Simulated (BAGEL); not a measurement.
**AlNH4F2 (SMILES [NH3+][AlH-]([F])[F]): levels of theory compared**

Aim: a comparison of 4 runs (B3LYP/6-31G*, B3LYP/def2-SVP, PBE0/def2-SVP, RI-MP2/def2-SVP) of AlNH4F2. 

The calculation is run with BAGEL 1.2.2.

2 further runs of the same task are left out: 2 that didn't finish. Runs told in other sessions of the task aren't counted.

**1. Starting point**

AlNH4F2: 8 atoms, total charge 0, spin state singlet. As SMILES, `[NH3+][AlH-]([F])[F]`. Geometry: a GFN2-xTB relaxation, a rough one for these elements and not checked as a minimum.

Bond lengths: N1–Al2 2.078 Å, Al2–F3 1.660 Å, Al2–F4 1.660 Å, N1–H5 1.020 Å, N1–H6 1.015 Å, N1–H7 1.016 Å, Al2–H8 1.505 Å. Some angles: N1–Al2–F3 95.2°, N1–Al2–F4 95.3°, F3–Al2–F4 119.0°, N1–Al2–H8 106.5°, F3–Al2–H8 116.8°, F4–Al2–H8 117.0°, Al2–N1–H5 104.7°, Al2–N1–H6 113.5°, Al2–N1–H7 113.2°, H5–N1–H6 108.1°.

**2. A single-point energy at B3LYP/6-31G(d) (density fitting with qzvpp-jkfit, spherical functions) (run 1)**

dft.json reads:

```json
{ "bagel": [

{
  "title": "molecule",
  "basis": "6-31gs.json",
  "df_basis": "qzvpp-jkfit",
  "angstrom": true,
  "geometry": [
    { "atom": "N", "xyz": [   -0.216650,    0.966310,   -0.126060 ] },
    { "atom": "Al", "xyz": [    0.177430,   -1.047030,    0.202660 ] },
    { "atom": "F", "xyz": [    1.803770,   -0.840900,    0.463250 ] },
    { "atom": "F", "xyz": [   -0.341180,   -1.551530,   -1.291400 ] },
    { "atom": "H", "xyz": [    0.370520,    1.218270,   -0.920770 ] },
    { "atom": "H", "xyz": [   -1.183060,    1.154140,   -0.374870 ] },
    { "atom": "H", "xyz": [    0.042030,    1.557620,    0.658000 ] },
    { "atom": "H", "xyz": [   -0.652850,   -1.456880,    1.389200 ] }
  ]
},
{
  "title": "ks",
  "xc_func": "b3lyp"
},
{
  "title": "print",
  "file": "orbitals.molden",
  "orbitals": true
}

]}
```

The basis set 6-31G* is read from a file made from the Basis Set Exchange's data (not shown).

The run is started by

```bash
BAGEL_NUM_THREADS=1 BAGEL dft.json > dft.out
```

What it wrote:

```text
* using 1 threads per process

  ===============================================================
  ===============================================================

  *** Geometry ***

  { "atom" : "N", "xyz" : [     -0.409409,      1.826061,     -0.238219 ] },
  { "atom" : "Al", "xyz" : [      0.335294,     -1.978600,      0.382972 ] },
  { "atom" : "F", "xyz" : [      3.408631,     -1.589071,      0.875416 ] },
  { "atom" : "F", "xyz" : [     -0.644737,     -2.931967,     -2.440392 ] },
  { "atom" : "H", "xyz" : [      0.700181,      2.302197,     -1.740003 ] },
  { "atom" : "H", "xyz" : [     -2.235659,      2.181009,     -0.708402 ] },
  { "atom" : "H", "xyz" : [      0.079425,      2.943475,      1.243440 ] },
  { "atom" : "H", "xyz" : [     -1.233708,     -2.753104,      2.625208 ] },

  Number of auxiliary basis functions:      431

  Since a DF basis is specified, we compute 2- and 3-index integrals:
    o Being stored without compression. Storage requirement is 0.016 GB

  Number of basis functions:       68
  Number of electrons      :       42

    * METHOD: MOLECULE                             0.18

  *** Kohn-Sham DFT ***

    * Removing 14275 points whose weight is below 1.00e-10
    * Grid points: 104973

  === Nuclear Repulsion ===
   175.5231354290

       - DIIS with orbital gradients will be used.

  === KS iteration (b3lyp / 6-31gs.json) ===
      0       -472.60131675          0.13867188           0.30
      1       -427.87151016          0.15613274           0.29
      2       -449.88304749          0.16571975           0.28
      3       -486.67901872          0.12909402           0.28
      4       -497.73189655          0.06741584           0.29
      5       -496.44368440          0.07850080           0.28
      6       -499.10426045          0.03044632           0.29
      7       -499.33638623          0.01900502           0.28
      8       -499.44751825          0.00354264           0.28
      9       -499.45116575          0.00077594           0.28
     10       -499.45134029          0.00011504           0.28
     11       -499.45134414          0.00002204           0.29
     12       -499.45134422          0.00001480           0.29
     13       -499.45134429          0.00000343           0.29
     14       -499.45134429          0.00000048           0.29
     15       -499.45134429          0.00000010           0.29
     16       -499.45134429          0.00000002           0.29
     17       -499.45134429          0.00000001           0.29
    * SCF iteration converged.

    * Permanent dipole moment:
           (    0.643829,    -2.114034,     0.064749) a.u.

    * METHOD: KS                                   5.64

    * METHOD: PRINT                                0.01

  ===============================================================
```

It took 6 s on 1 thread of Arm Neoverse V1, shared host; peak memory 0.36 GiB.

**3. A single-point energy at B3LYP/def2-SVP (density fitting with qzvpp-jkfit) (run 2)**

dft.json, as its differences from that of step 2:

```diff
@@ -4,3 +4,3 @@
   "title": "molecule",
-  "basis": "6-31gs.json",
+  "basis": "svp",
   "df_basis": "qzvpp-jkfit",
```

The run is started by

```bash
BAGEL_NUM_THREADS=1 BAGEL dft.json > dft.out
```

What it wrote:

```text
* using 1 threads per process

  ===============================================================
  ===============================================================

  *** Geometry ***

  { "atom" : "N", "xyz" : [     -0.409409,      1.826061,     -0.238219 ] },
  { "atom" : "Al", "xyz" : [      0.335294,     -1.978600,      0.382972 ] },
  { "atom" : "F", "xyz" : [      3.408631,     -1.589071,      0.875416 ] },
  { "atom" : "F", "xyz" : [     -0.644737,     -2.931967,     -2.440392 ] },
  { "atom" : "H", "xyz" : [      0.700181,      2.302197,     -1.740003 ] },
  { "atom" : "H", "xyz" : [     -2.235659,      2.181009,     -0.708402 ] },
  { "atom" : "H", "xyz" : [      0.079425,      2.943475,      1.243440 ] },
  { "atom" : "H", "xyz" : [     -1.233708,     -2.753104,      2.625208 ] },

  Number of auxiliary basis functions:      431

  Since a DF basis is specified, we compute 2- and 3-index integrals:
    o Being stored without compression. Storage requirement is 0.022 GB

  Number of basis functions:       80
  Number of electrons      :       42

    * METHOD: MOLECULE                             0.18

  *** Kohn-Sham DFT ***

    * Removing 14275 points whose weight is below 1.00e-10
    * Grid points: 104973

  === Nuclear Repulsion ===
   175.5231354290

       - DIIS with orbital gradients will be used.

  === KS iteration (b3lyp / svp) ===
      0       -472.78257298          0.12111108           0.35
      1       -422.76798511          0.15962126           0.33
      2       -451.88237582          0.14824502           0.33
      3       -496.36183391          0.07981443           0.33
      4       -496.38625432          0.06516490           0.33
      5       -498.75564412          0.02872452           0.33
      6       -498.98492385          0.02516322           0.33
      7       -499.19015360          0.00560350           0.33
      8       -499.20609224          0.00119517           0.33
      9       -499.20662115          0.00029270           0.33
     10       -499.20665083          0.00006487           0.33
     11       -499.20665226          0.00002787           0.33
     12       -499.20665258          0.00000851           0.33
     13       -499.20665261          0.00000073           0.33
     14       -499.20665261          0.00000037           0.33
     15       -499.20665261          0.00000013           0.33
     16       -499.20665261          0.00000003           0.33
     17       -499.20665261          0.00000001           0.33
    * SCF iteration converged.

    * Permanent dipole moment:
           (    0.654012,    -2.118268,     0.054306) a.u.

    * METHOD: KS                                   6.49

    * METHOD: PRINT                                0.02

  ===============================================================
```

It took 6.9 s on 1 thread of Arm Neoverse V1, shared host; peak memory 0.4 GiB.

Run 3 isn't shown in full; the table further down has it.

**4. The energy at RI-MP2/def2-SVP (density fitting with qzvpp-jkfit) (run 4)**

input.json reads:

```json
{ "bagel" : [

{
  "title" : "molecule",
  "basis" : "svp",
  "df_basis" : "qzvpp-jkfit",
  "angstrom" : "true",
  "geometry" : [
    { "atom" : "N", "xyz" : [      -0.216650,       0.966310,      -0.126060 ] },
    { "atom" : "Al", "xyz" : [       0.177430,      -1.047030,       0.202660 ] },
    { "atom" : "F", "xyz" : [       1.803770,      -0.840900,       0.463250 ] },
    { "atom" : "F", "xyz" : [      -0.341180,      -1.551530,      -1.291400 ] },
    { "atom" : "H", "xyz" : [       0.370520,       1.218270,      -0.920770 ] },
    { "atom" : "H", "xyz" : [      -1.183060,       1.154140,      -0.374870 ] },
    { "atom" : "H", "xyz" : [       0.042030,       1.557620,       0.658000 ] },
    { "atom" : "H", "xyz" : [      -0.652850,      -1.456880,       1.389200 ] }
  ]
},

{ "title" : "hf" },

{ "title" : "mp2", "ncore" : 8 }

]}
```

The run is started by

```bash
BAGEL_NUM_THREADS=1 BAGEL input.json > input.out
```

What it wrote:

```text
* using 1 threads per process

  ===============================================================
  ===============================================================

  *** Geometry ***

  { "atom" : "N", "xyz" : [     -0.409409,      1.826061,     -0.238219 ] },
  { "atom" : "Al", "xyz" : [      0.335294,     -1.978600,      0.382972 ] },
  { "atom" : "F", "xyz" : [      3.408631,     -1.589071,      0.875416 ] },
  { "atom" : "F", "xyz" : [     -0.644737,     -2.931967,     -2.440392 ] },
  { "atom" : "H", "xyz" : [      0.700181,      2.302197,     -1.740003 ] },
  { "atom" : "H", "xyz" : [     -2.235659,      2.181009,     -0.708402 ] },
  { "atom" : "H", "xyz" : [      0.079425,      2.943475,      1.243440 ] },
  { "atom" : "H", "xyz" : [     -1.233708,     -2.753104,      2.625208 ] },

  Number of auxiliary basis functions:      431

  Since a DF basis is specified, we compute 2- and 3-index integrals:
    o Being stored without compression. Storage requirement is 0.022 GB

  Number of basis functions:       80
  Number of electrons      :       42

    * METHOD: MOLECULE                             0.18

  *** RHF ***

  === Nuclear Repulsion ===
   175.5231354290

      * DIIS with orbital gradients will be used.

  === RHF iteration (svp) ===
      0       -497.18280021          0.02424692           0.06
      1       -497.38819985          0.01489724           0.05
      2       -497.48869721          0.00140757           0.05
      3       -497.48982869          0.00050991           0.05
      4       -497.48993311          0.00007787           0.05
      5       -497.48993713          0.00001547           0.05
      6       -497.48993734          0.00000386           0.05
      7       -497.48993736          0.00000086           0.05
      8       -497.48993736          0.00000019           0.05
      9       -497.48993736          0.00000005           0.05
     10       -497.48993736          0.00000002           0.05
     11       -497.48993736          0.00000000           0.05
    * SCF iteration converged.

    * Permanent dipole moment:
           (    0.712946,    -2.160837,    -0.000102) a.u.

    * METHOD: HF                                   0.77

  *** RHF ***

  === Nuclear Repulsion ===
   175.5231354290

      * DIIS with orbital gradients will be used.

  === RHF iteration (svp) ===
      0       -497.48993736          0.00000000           0.05
    * SCF iteration converged.

    * Permanent dipole moment:
           (    0.712946,    -2.160837,    -0.000102) a.u.

  === DF-MP2 calculation ===

    * freezing 8 orbitals
    * 3-index integral transformation done
    * assembly done

      MP2 correlation energy:   -0.6253711962      0.04

      MP2 total energy:       -498.1153085551

    * METHOD: MP2                                  0.15

  ===============================================================
```

Run time: 1.2 s. Hardware: 1 thread of Arm Neoverse V1, shared host; peak memory 0.1 GiB.

**5. Overview of the runs**

```
run                                                                 level  frozen core orbitals  energy (Eh)  dipole moment (D)  HOMO energy (eV)  LUMO energy (eV)  wall time
  1  B3LYP/6-31G* (density fitting with qzvpp-jkfit, spherical functions)                     –  -499.451344               5.62             -8.09              0.21        6 s
  2                     B3LYP/def2-SVP (density fitting with qzvpp-jkfit)                     –  -499.206653               5.64             -8.18             -0.07      6.9 s
  3                      PBE0/def2-SVP (density fitting with qzvpp-jkfit)                     –  -498.811095               5.67             -8.43              0.34      6.9 s
  4                    RI-MP2/def2-SVP (density fitting with qzvpp-jkfit)                     8  -498.115309                  –                 –                 –      1.2 s
```

**6. What came out**

```
                                          quantity          value
                               run 4: total energy  -498.11531 Eh
run 4: correlation energy (8 core orbitals frozen)     -625.4 mEh
```

What this shows: Over runs 1, 2, 3 the dipole moment (its size) runs from 5.62 D (B3LYP/6-31G*) to 5.67 D (PBE0/def2-SVP). The two ends differ in method and basis. Over runs 1, 2, 3 the HOMO–LUMO gap runs from 8.11 eV (B3LYP/def2-SVP) to 8.76 eV (PBE0/def2-SVP). Totals of different functionals can't be ranked against each other. All runs together took 21 s, the longest 6.9 s.
